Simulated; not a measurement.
# ErH4: from a guess to a relaxed structure

Where does this trial cell of ErH4 go when cell and atoms are let free?

Method: DFT PBE, scalar-relativistic, plane waves, PAW; 4f electrons in the core of a trivalent norm-conserving potential.

3 further runs of the same task are left out: 2 that didn't finish, 1 set aside as unsound or not needed. Runs told in other sessions of the task aren't counted.

## 1. The structure to begin with

The structure is tetragonal, space group I4/mmm (No. 139). The conventional cell has a = 3.601 Å, b = 3.601 Å, c = 8.688 Å, α = 90.00°, β = 90.00°, γ = 90.00°. Er (site symmetry 4/mmm) is surrounded by 16 H at 2.74 to 2.82 Å. H (site symmetry -4m2) is surrounded by 8 H at 2.14 to 2.55 Å and 4 Er at 2.82 Å. Around H (site symmetry 4mm) lie 5 H at 2.03 to 2.14 Å and 4 Er at 2.74 Å.

Structure file:

```cif
data_structure
_symmetry_space_group_name_H-M 'P 1'
_symmetry_Int_Tables_number 1
_cell_length_a 5.0353
_cell_length_b 5.0353
_cell_length_c 5.0353
_cell_angle_alpha 138.097
_cell_angle_beta 138.097
_cell_angle_gamma 60.755
_cell_volume 56.33
loop_
_atom_site_label
_atom_site_type_symbol
_atom_site_fract_x
_atom_site_fract_y
_atom_site_fract_z
_atom_site_occupancy
Er1 Er 0.00000 0.00000 0.00000 1
H1 H 0.75000 0.25000 0.50000 1
H2 H 0.25000 0.75000 0.50000 1
H3 H 0.38299 0.38299 0.00000 1
H4 H 0.61701 0.61701 0.00000 1
```

Recipe of the guess: species swapped into a database cell of SrGa4 (I4/mmm, No. 139), with Er on the Sr sites and H on the Ga sites. The dimensions are guesses.

## 2. The guess as it stands, on a coarse mesh

File input.yaml:

```yaml
crystal:
  lattice:
    - [-1.80050312, 1.80050312, 4.34397564]
    - [1.80050312, -1.80050312, 4.34397564]
    - [1.80050312, 1.80050312, -4.34397564]
  atoms:
    - { symbol: Er, position: [0.0, 0.0, 0.0] }
    - { symbol: H, position: [0.75, 0.25, 0.5] }
    - { symbol: H, position: [0.25, 0.75, 0.5] }
    - { symbol: H, position: [0.38299, 0.38299, 0.0] }
    - { symbol: H, position: [0.61701, 0.61701, 0.0] }
basis:
  ecutwfc: 770
kpoints:
  mp_grid: { grid: [6, 6, 6] }
hamiltonian:
  xc: pbe
  pseudopotentials:
    kind: paw
    paw: { Er: "pseudopotentials/pbe/nc/lanthanide_3plus/Er.nc.paw" }
scf:
  occupations: { method: gaussian, width: 0.1 }
  lower_state_search: "off"
output:
  forces: true
  stress: true
  eigenvalues: true
```

Run with:

```sh
> dft run input.yaml --threads 1 --pin off --max-ram 2560MiB --backend cpu --events-out ev --progress --plain --runs-dir out
```

What it wrote (excerpt; [...] marks lines left out):

```text
[...]
SCF converged after 8 iterations
Free energy (F): -1289.451357 eV
[...]
E sigma→0 (E₀):  -1289.448836 eV
Entropy (-TS):   -0.005042 eV (-1.008 meV/atom)
Fermi energy:    5.304713 eV
[...]
--- Forces (eV/Å), atoms counted from 1 ---
  atom   1  Er     0.00000000     0.00000000     0.00000000
  atom   2  H      0.00000000     0.00000000     0.00000000
  atom   3  H      0.00000000     0.00000000     0.00000000
  atom   4  H     -0.00000000     0.00000000     0.37177207
  atom   5  H      0.00000000    -0.00000000    -0.37177207
[...]
--- Stress (GPa, compression-positive) ---
      -13.974897       0.000000       0.000000
        0.000000     -13.974897      -0.000000
        0.000000       0.000000     -27.516786
  P = ⅓ Tr σ = -18.4889 GPa (-184.889 kbar)
--- Band table (eV; the first three rows and the last of 30) ---
  k-point 0: bands = ["-46.8942", "-20.5864", "-20.4400", "-20.4400", "-2.6224", "3.4287", "4.1005", "5.2921", "5.8024", "7.9366", "7.9366", "9.4734", "9.8612"]
[...]
```

It took 2.8 s on 1 thread of Arm Neoverse V2, shared host; peak memory 0.36 GiB.

The probe gives pressure -18.5 GPa, largest force 0.37 eV/Å, gap on this mesh none (metal). A guess like this is first relaxed loosely on the coarse mesh.

## 3. Rough relaxation on the coarse mesh

Changes to input.yaml since step 2:

```diff
@@ -27 +27,6 @@
   eigenvalues: true
+relax:
+  adjacent_minimum: "off"
+  f_tol: 0.04
+  max_steps: 70
+  cell: { stress_tol: 0.4 }
```

Run with:

```sh
> dft run input.yaml --threads 1 --pin off --max-ram 2560MiB --backend cpu --events-out ev --progress --plain --runs-dir out
```

What it wrote:

```text
Warning: RAYON_NUM_THREADS=1 ignored (pool sized by the plan → 1); use --threads N
Er: read from a norm-conserving record beside PAW files; such a site has no one-centre terms, and under a hybrid no exact exchange with its core (scaled_semilocal), whatever hamiltonian.pseudopotentials.frozen_core_exchange says
Engine: dft, aarch64-unknown-linux-gnu
Pseudopotentials: kind: paw
Pseudopotential: Er, nc, valence charge 11, recommended cutoff 761.918815 eV (normal), <dir>
Pseudopotential: H, paw, valence charge 1, recommended cutoff 420 eV (normal), H.paw
Functional definition: PBE
  parameter kappa = 0.804
  parameter beta = 0.06672455060314922
  exchange = pbe_x(kappa = kappa, mu = beta*pi^2/3)
  correlation = pbe_c(beta = beta)
Crystal: 5 atoms, lattice volume = 56.329 Å³
Basis set: ecut = 770 eV, 2719 PW (Γ), exchange–correlation on 96×96×96 points (8 copies of the dense FFT grid, shifted against one another)
Bands: 13, of which v1, the nominal top of the filled ones, is band 8 counted from 1 (7 counted from 0)
Symmetry: 16 space group operations
Space group: I4/mmm (ITA 139), of the structure as read, at distance tolerance 3.8e-5 Å
k-points: 30 of 216
Non-local potential: Er, projectors of the file, l = 0: 2, l = 1: 2, l = 2: 2, l = 3: 1
Non-local potential: H, projectors of the file, l = 0: 2, l = 1: 1
PAW form: soft (Blöchl's): semilocal exchange-correlation on the pseudo side does not see the compensation charge
PAW one-centre angular grid: H, 110 points (default); XC on 64 Gauss nodes
Initial density: superposition of atomic densities (chi_scale 0.1, normalization cell, long waves kept (reshape's long-wave potential 0.01 eV rms))
Initial wavefunctions: pseudopotential atomic-orbital guess
Functional: x = pbe(κ = 0.804, μ = 0.2195149727645171), c = pbe(β = 0.06672455060314922)
SCF iter   1: F=—  HF=-1289.946121 eV  |F-HF|=—  |Δ(HF+E_count)|=         —  Δρ=4.10e-2  dr2=1.84e0  ethr=3.10e-3  ⟨swp⟩=5.1  Hψ=1931  notcnv=0
preconditioner: auto → Kerker (q_TF=auto, 2.188 Å⁻¹)  [metal: Δε(μ)=0.107 eV  Ē_g=6.747 eV  σ=0.100 eV  W_gap=0.48  n_scr=10 (ndim 8)  ℏωp=13.1 eV  f_vac=0.000  D(μ)=0.93/eV (n_scr^D=2)]
SCF iter   2: F=—  HF=-1289.554402 eV  |F-HF|=—  |Δ(HF+E_count)|=   3.92e-1  Δρ=1.95e-2  dr2=4.74e-1  ethr=3.10e-3  ⟨swp⟩=2.9  Hψ=819  notcnv=0  defer=34
preconditioner: auto → none  [insulator: Δε(μ)=0.288 eV  Ē_g=6.426 eV  σ=0.100 eV  W_gap=0.55  n_scr=10 (ndim 8)  ℏωp=13.1 eV  f_vac=0.000  D(μ)=1.45/eV (n_scr^D=10)  ε∞_Penn≈5.1]
SCF iter   3: F=—  HF=-1289.452717 eV  |F-HF|=—  |Δ(HF+E_count)|=   1.02e-1  Δρ=5.74e-3  dr2=1.58e-2  ethr=3.10e-3  ⟨swp⟩=3.3  Hψ=730  notcnv=0  defer=34
SCF iter   4: F=—  HF=-1289.452022 eV  |F-HF|=—  |Δ(HF+E_count)|=   6.95e-4  Δρ=2.09e-3  dr2=2.93e-3  ethr=1.05e-4  ⟨swp⟩=1.9  Hψ=536  notcnv=0  defer=33
SCF iter   5: F=—  HF=-1289.451493 eV  |F-HF|=—  |Δ(HF+E_count)|=   5.29e-4  Δρ=6.10e-4  dr2=4.41e-4  ethr=1.96e-5  ⟨swp⟩=1.8  Hψ=506  notcnv=0  defer=31
SCF iter   6: F=—  HF=-1289.451398 eV  |F-HF|=—  |Δ(HF+E_count)|=   9.50e-5  Δρ=9.70e-5  dr2=5.25e-6  ethr=2.94e-6  ⟨swp⟩=2.0  Hψ=466  notcnv=0  defer=31
SCF iter   7: F=—  HF=-1289.451357 eV  |F-HF|=—  |Δ(HF+E_count)|=   4.04e-5  Δρ=2.20e-5  dr2=3.63e-7  ethr=3.50e-8  ⟨swp⟩=2.2  Hψ=485  notcnv=0  defer=31
SCF iter   8: F=-1289.451357 eV  HF=-1289.451357 eV  |F-HF|=4.27e-9  |Δ(HF+E_count)|=   9.46e-9  Δρ=4.02e-6  dr2=9.38e-9  ethr=6.67e-10  ⟨swp⟩=10.4  Hψ=2019  notcnv=0
SCF 1 converged in 8 iterations: F = -1289.451357 eV  dr2 = 9.38e-9
relax step   1: F+E_penalty+E_count = -1289.45135740 eV  Δ(F+E_penalty+E_count) = +0.000e0 eV  max|allowed force component| = 3.718e-1 eV/Å  Δτ_max = 0.0000 Å  P = -18.489 GPa  Ω = 56.329 Å³  (8 SCF iters, dr2 threshold 1.00e-7 eV, accepted)
Crystal: 5 atoms, lattice volume = 51.001 Å³
Basis set: ecut = 770 eV, 2467 PW (Γ), exchange–correlation on 96×96×96 points (8 copies of the dense FFT grid, shifted against one another)
Initial density: handed on by an earlier stage of this run
Initial wavefunctions: those handed on with the density
iter 1 solved again at ethr=4.38e-5 eV; its pass at ethr=3.10e-3 eV (dr2=6.57e-3 eV) is discarded
SCF iter   1: F=—  HF=-1290.158051 eV  |F-HF|=—  |Δ(HF+E_count)|=         —  Δρ=4.13e-3  dr2=6.63e-3  ethr=4.38e-5  ⟨swp⟩=1.5  Hψ=2752  notcnv=0
preconditioner: auto → none  [insulator: Δε(μ)=0.120 eV  Ē_g=6.706 eV  σ=0.100 eV  W_gap=0.57  n_scr=10 (ndim 8)  ℏωp=13.8 eV  f_vac=0.000  D(μ)=0.84/eV (n_scr^D=2)  ε∞_Penn≈5.2]
SCF iter   2: F=—  HF=-1290.157697 eV  |F-HF|=—  |Δ(HF+E_count)|=   3.54e-4  Δρ=1.43e-3  dr2=1.05e-3  ethr=4.38e-5  ⟨swp⟩=1.1  Hψ=394  notcnv=0
SCF iter   3: F=—  HF=-1290.157771 eV  |F-HF|=—  |Δ(HF+E_count)|=   7.41e-5  Δρ=8.41e-4  dr2=3.36e-4  ethr=6.98e-6  ⟨swp⟩=2.4  Hψ=527  notcnv=0
SCF iter   4: F=—  HF=-1290.157720 eV  |F-HF|=—  |Δ(HF+E_count)|=   5.11e-5  Δρ=9.02e-5  dr2=2.18e-6  ethr=2.24e-6  ⟨swp⟩=1.5  Hψ=430  notcnv=0
SCF iter   5: F=-1290.157722 eV  HF=-1290.157722 eV  |F-HF|=1.42e-7  |Δ(HF+E_count)|=   2.00e-6  Δρ=2.68e-5  dr2=1.79e-7  ethr=3.33e-9  ⟨swp⟩=7.3  Hψ=2010  notcnv=0
SCF 2 converged in 5 iterations: F = -1290.157722 eV  dr2 = 1.79e-7
relax step   2: F+E_penalty+E_count = -1290.15772209 eV  Δ(F+E_penalty+E_count) = -7.064e-1 eV  max|allowed force component| = 3.214e-1 eV/Å  Δτ_max = 0.0273 Å  P = -17.627 GPa  Ω = 51.001 Å³  energy of the carried Pulay correction = +1.657e-4 eV  (5 SCF iters, dr2 threshold 5.00e-7 eV, accepted)
Crystal: 5 atoms, lattice volume = 46.799 Å³
Basis set: ecut = 770 eV, 2273 PW (Γ), exchange–correlation on 96×96×96 points (8 copies of the dense FFT grid, shifted against one another)
iter 1 solved again at ethr=5.70e-5 eV; its pass at ethr=3.10e-3 eV (dr2=8.56e-3 eV) is discarded
SCF iter   1: F=—  HF=-1290.735262 eV  |F-HF|=—  |Δ(HF+E_count)|=         —  Δρ=4.72e-3  dr2=8.80e-3  ethr=5.70e-5  ⟨swp⟩=2.2  Hψ=2738  notcnv=0
preconditioner: auto → none  [insulator: Δε(μ)=0.209 eV  Ē_g=7.251 eV  σ=0.100 eV  W_gap=0.68  n_scr=10 (ndim 8)  ℏωp=14.4 eV  f_vac=0.000  D(μ)=0.77/eV (n_scr^D=2)  ε∞_Penn≈4.9]
SCF iter   2: F=—  HF=-1290.734152 eV  |F-HF|=—  |Δ(HF+E_count)|=   1.11e-3  Δρ=1.41e-3  dr2=9.53e-4  ethr=5.70e-5  ⟨swp⟩=1.6  Hψ=426  notcnv=0
SCF iter   3: F=—  HF=-1290.734146 eV  |F-HF|=—  |Δ(HF+E_count)|=   6.19e-6  Δρ=8.60e-4  dr2=2.23e-4  ethr=6.36e-6  ⟨swp⟩=2.3  Hψ=527  notcnv=0
SCF iter   4: F=—  HF=-1290.734139 eV  |F-HF|=—  |Δ(HF+E_count)|=   6.30e-6  Δρ=7.91e-5  dr2=2.11e-6  ethr=1.49e-6  ⟨swp⟩=1.5  Hψ=452  notcnv=0
SCF iter   5: F=-1290.734141 eV  HF=-1290.734141 eV  |F-HF|=1.60e-7  |Δ(HF+E_count)|=   1.14e-6  Δρ=3.03e-5  dr2=1.79e-7  ethr=3.33e-9  ⟨swp⟩=7.2  Hψ=2011  notcnv=0
SCF 3 converged in 5 iterations: F = -1290.734141 eV  dr2 = 1.79e-7
relax step   3: F+E_penalty+E_count = -1290.73414077 eV  Δ(F+E_penalty+E_count) = -5.764e-1 eV  max|allowed force component| = 2.958e-1 eV/Å  Δτ_max = 0.0190 Å  P = -16.234 GPa  Ω = 46.799 Å³  energy of the carried Pulay correction = +3.085e-4 eV  (5 SCF iters, dr2 threshold 5.00e-7 eV, accepted)
[... from here on, the SCF cycles and remarks between the steps are left out ...]
relax step   4: F+E_penalty+E_count = -1291.24020254 eV  Δ(F+E_penalty+E_count) = -5.061e-1 eV  max|allowed force component| = 2.834e-1 eV/Å  Δτ_max = 0.0183 Å  P = -14.119 GPa  Ω = 43.147 Å³  energy of the carried Pulay correction = +4.424e-4 eV  (5 SCF iters, dr2 threshold 5.00e-7 eV, accepted)
relax step   5: F+E_penalty+E_count = -1291.67258277 eV  Δ(F+E_penalty+E_count) = -4.324e-1 eV  max|allowed force component| = 2.953e-1 eV/Å  Δτ_max = 0.0190 Å  P = -11.226 GPa  Ω = 40.039 Å³  energy of the carried Pulay correction = +5.644e-4 eV  (5 SCF iters, dr2 threshold 5.00e-7 eV, accepted)
relax step   6: F+E_penalty+E_count = -1292.02843170 eV  Δ(F+E_penalty+E_count) = -3.558e-1 eV  max|allowed force component| = 3.251e-1 eV/Å  Δτ_max = 0.0249 Å  P = -7.153 GPa  Ω = 37.353 Å³  energy of the carried Pulay correction = +6.764e-4 eV  (5 SCF iters, dr2 threshold 5.00e-7 eV, accepted)
relax step   7: F+E_penalty+E_count = -1292.31157488 eV  Δ(F+E_penalty+E_count) = -2.831e-1 eV  max|allowed force component| = 2.955e-1 eV/Å  Δτ_max = 0.0645 Å  P = -3.818 GPa  Ω = 36.149 Å³  energy of the carried Pulay correction = +7.286e-4 eV  (5 SCF iters, dr2 threshold 5.00e-7 eV, accepted)
relax step   8: F+E_penalty+E_count = -1292.42780846 eV  Δ(F+E_penalty+E_count) = -1.162e-1 eV  max|allowed force component| = 1.446e-1 eV/Å  Δτ_max = 0.0328 Å  P = +0.702 GPa  Ω = 35.221 Å³  energy of the carried Pulay correction = +7.699e-4 eV  (5 SCF iters, dr2 threshold 5.00e-7 eV, accepted)
relax step   9: F+E_penalty+E_count = -1292.43426507 eV  Δ(F+E_penalty+E_count) = -6.457e-3 eV  max|allowed force component| = 1.218e-1 eV/Å  Δτ_max = 0.0235 Å  P = +0.375 GPa  Ω = 35.589 Å³  energy of the carried Pulay correction = +7.534e-4 eV  (4 SCF iters, dr2 threshold 5.00e-7 eV, accepted)
relax step  10: F+E_penalty+E_count = -1292.43646818 eV  Δ(F+E_penalty+E_count) = -2.203e-3 eV  max|allowed force component| = 2.157e-1 eV/Å  Δτ_max = 0.0871 Å  P = +0.464 GPa  Ω = 36.231 Å³  energy of the carried Pulay correction = +7.250e-4 eV  (5 SCF iters, dr2 threshold 5.00e-7 eV, accepted)
relax step  11: F+E_penalty+E_count = -1292.43979398 eV  Δ(F+E_penalty+E_count) = -3.326e-3 eV  max|allowed force component| = 8.629e-2 eV/Å  Δτ_max = 0.0491 Å  P = -0.200 GPa  Ω = 35.997 Å³  energy of the carried Pulay correction = +7.353e-4 eV  (5 SCF iters, dr2 threshold 5.00e-7 eV, accepted)
relax step  12: F+E_penalty+E_count = -1292.44152211 eV  Δ(F+E_penalty+E_count) = -1.728e-3 eV  max|allowed force component| = 9.631e-3 eV/Å  Δτ_max = 0.0247 Å  P = +0.031 GPa  Ω = 36.024 Å³  energy of the carried Pulay correction = +7.341e-4 eV  (5 SCF iters, dr2 threshold 4.65e-7 eV, accepted)
Basis set: ecut = 770 eV, 1753 PW (Γ), exchange–correlation on 72×72×72 points (8 copies of the dense FFT grid, shifted against one another)
Initial wavefunctions: pseudopotential atomic-orbital guess (no wavefunctions were taken with the density)
iter 1 solved again at ethr=1.33e-7 eV; its pass at ethr=3.10e-3 eV (dr2=2.00e-5 eV) is discarded
SCF iter   1: F=—  HF=-1292.441216 eV  |F-HF|=—  |Δ(HF+E_count)|=         —  Δρ=7.66e-5  dr2=1.02e-7  ethr=1.33e-7  ⟨swp⟩=3.0  Hψ=3171  notcnv=0
preconditioner: auto → Kerker (q_TF=auto, 2.358 Å⁻¹)  [metal: Δε(μ)=0.008 eV  Ē_g=9.515 eV  σ=0.100 eV  W_gap=0.04  n_scr=10 (ndim 8)  ℏωp=16.4 eV  f_vac=0.000  D(μ)=1.59/eV (n_scr^D=14)]
SCF iter   2: F=—  HF=-1292.441219 eV  |F-HF|=—  |Δ(HF+E_count)|=   2.82e-6  Δρ=3.95e-5  dr2=3.04e-8  ethr=6.79e-10  ⟨swp⟩=2.1  Hψ=514  notcnv=0
SCF iter   3: F=-1292.441219 eV  HF=-1292.441219 eV  |F-HF|=4.30e-10  |Δ(HF+E_count)|=   6.51e-7  Δρ=1.61e-6  dr2=4.21e-10  ethr=2.13e-11  ⟨swp⟩=5.0  Hψ=1944  notcnv=0
SCF 13 converged in 3 iterations: F = -1292.441219 eV  dr2 = 4.21e-10
relax step  13: F+E_penalty+E_count = -1292.44121932 eV  Δ(F+E_penalty+E_count) = +3.028e-4 eV  max|allowed force component| = 9.447e-3 eV/Å  Δτ_max = 0.0000 Å  P = +0.027 GPa  Ω = 36.024 Å³  stress off target by 1.16e-1 GPa  SCF on the basis re-selected at this cell (its energy is not comparable with the rows above)  (3 SCF iters)
basis re-selected at this cell: Δ(F+E_penalty+E_count) = +3.028e-4 eV, ΔP = -0.004 GPa vs the last step (what re-selecting the basis moved, of the pressure what is left beyond the Pulay correction that the steps carried, after the strain that the cell walked since its last selection, with what the two solves' SCF thresholds leave and, on support functions, any second-order correction that the steps lacked; it is no measure of the basis error at this ecutwfc). The dense FFT grid was sized anew with the basis: this SCF ran on 36×36×36 points, the steps before it on 48×48×48, so part of this shift can come from that change (see relax.cell in the input reference). This SCF's stress stands 1.16e-1 GPa from its target on what of the cell is left free (relax.cell.stress_tol is 4.00e-1 GPa) and its largest allowed force component is 9.45e-3 eV/Å (relax.f_tol is 4.00e-2 eV/Å): within both
SCF converged after 3 iterations
Free energy (F): -1292.441219 eV
Harris-Foulkes:  -1292.441219 eV  (|F-HF|=4.30e-10)
Internal energy: -1292.433276 eV  (E = F + TS)
E sigma→0 (E₀):  -1292.437247 eV
Entropy (-TS):   -0.007944 eV (-1.589 meV/atom)
Fermi energy:    10.909971 eV
--- Per-component energies (eV) ---
  E_band       = -132.595457
  E_kinetic    = 360.793025
  E_local      = -552.425814  (includes V_loc(G=0)·N_el)
  E_nonlocal   = -0.454944
  E_hartree    = 159.547642
  E_xc         = -351.702113
  E_vxc        = -257.194863  (∫ρ·V_xc dr)
  E_paw        = -1.942589  (= ΣΔE_a)
  E_vpaw       = -2.408251  (= ΣTr[D̂ρ^β])
  E_aug_tail   = 0.000024  (compensation charges beyond the density's cutoff)
  E_ewald      = -906.248505
  E_smearing   = -0.007944  (= −TS)
  E_closure    = -0.000000  (closes the sum)
  Σ components = -1292.441219   (vs F -1292.441219, Δ=0.00e0)
--- Forces (eV/Å), atoms counted from 1 ---
  atom   1  Er     0.00000000     0.00000000     0.00000000
  atom   2  H      0.00000000     0.00000000     0.00000000
  atom   3  H     -0.00000000     0.00000000     0.00000000
  atom   4  H      0.00000000    -0.00000000     0.00944723
  atom   5  H      0.00000000    -0.00000000    -0.00944723
  max |Σ_I F_I| component: 1.73e-18 eV/Å
--- Stress (GPa, compression-positive) ---
       -0.017290       0.000000       0.000000
        0.000000      -0.017290      -0.000000
        0.000000       0.000000       0.115927
  P = ⅓ Tr σ = 0.0271 GPa (0.271 kbar)
--- Band table (eV; the first three rows and the last of 30) ---
  k-point 0: bands = ["-40.6315", "-14.3455", "-14.3455", "-14.2630", "-1.1980", "8.4259", "9.1222", "10.6852", "11.6443", "11.6443", "13.1119", "13.2567", "14.5160"]
  k-point 1: bands = ["-40.6217", "-14.4776", "-14.4096", "-14.2881", "-0.4500", "7.1557", "7.7670", "10.7987", "11.2401", "12.4119", "14.2480", "14.5262", "15.2651"]
  k-point 2: bands = ["-40.6023", "-14.6973", "-14.5357", "-14.3391", "0.9190", "5.3976", "6.2786", "10.8090", "12.9087", "13.4532", "15.1418", "16.0534", "18.5079"]
  k-point 29: bands = ["-40.6099", "-14.6699", "-14.4340", "-14.4340", "1.2715", "4.4759", "5.6494", "14.7383", "15.4521", "15.6216", "15.6216", "15.7864", "15.7864"]
--- Relaxed structure (12 steps of the walk, 12 accepted, 1 SCFs on fresh bases) ---
  F+E_penalty+E_count = -1292.44121932 eV   max|allowed force component| = 9.447e-3 eV/Å   (the final SCF, on the basis selected at the relaxed cell)
  cell:  # Å, volume = 36.0241 Å³
    - [-1.7694257241430238, 1.7694257241430238, 2.8765265275109306]
    - [1.7694257241430238, -1.7694257241430238, 2.8765265275109306]
    - [1.7694257241430238, 1.7694257241430238, -2.8765265275109306]
  atoms:
    - { symbol: Er, position: [-1.1181521572103153e-18, -1.1181521572103153e-18, -1.7982649426927452e-35] }
    - { symbol: H, position: [0.75, 0.25000000000000006, 0.5] }
    - { symbol: H, position: [0.25000000000000006, 0.75, 0.5] }
    - { symbol: H, position: [0.4166060767784974, 0.4166060767784974, 8.862287121796717e-35] }
    - { symbol: H, position: [0.5833939232215025, 0.5833939232215025, 1.456047810166398e-34] }
```

Run time: 37 s. Hardware: 1 thread of Arm Neoverse V2, shared host; peak memory 0.39 GiB.

The steps of the relaxation:

```
step  energy from step 1 (eV/cell)  largest force component (eV/Å)  pressure (GPa)  volume (Å³)
   1                        0.0000                          0.3718          -18.49        56.33
   2                       -0.7064                          0.3214          -17.63        51.00
   3                       -1.2828                          0.2958          -16.23        46.80
   4                       -1.7888                          0.2834          -14.12        43.15
   5                       -2.2212                          0.2953          -11.23        40.04
   6                       -2.5771                          0.3251           -7.15        37.35
   7                       -2.8602                          0.2955           -3.82        36.15
   8                       -2.9765                          0.1446            0.70        35.22
   9                       -2.9829                          0.1218            0.37        35.59
  10                       -2.9851                          0.2157            0.46        36.23
  11                       -2.9884                          0.0863           -0.20        36.00
  12                       -2.9902                          0.0096            0.03        36.02
  13                       -2.9899                          0.0094            0.03        36.02
```

Step 1 is the start. Step 13 repeats the geometry before it on a plane-wave basis chosen anew for that cell, so its energy need not be comparable with the rows above.

Lengths and angles in the start's conventional setting:

|  | before | after | change |
| --- | --- | --- | --- |
| a (Å) | 3.601 | 3.539 | -1.7 % |
| b (Å) | 3.601 | 3.539 | -1.7 % |
| c (Å) | 8.688 | 5.753 | -33.8 % |
| volume (Å³/atom) | 11.27 | 7.20 | -36.0 % |
| shortest distance (Å) | 2.033 | 0.960 | -52.8 % |
| space group (0.01 Å) | I4/mmm | I4/mmm | same |

The run keeps the 16 symmetry operations of the start, so it could not have lowered the symmetry.

(Part 1 of 2 ends here.)
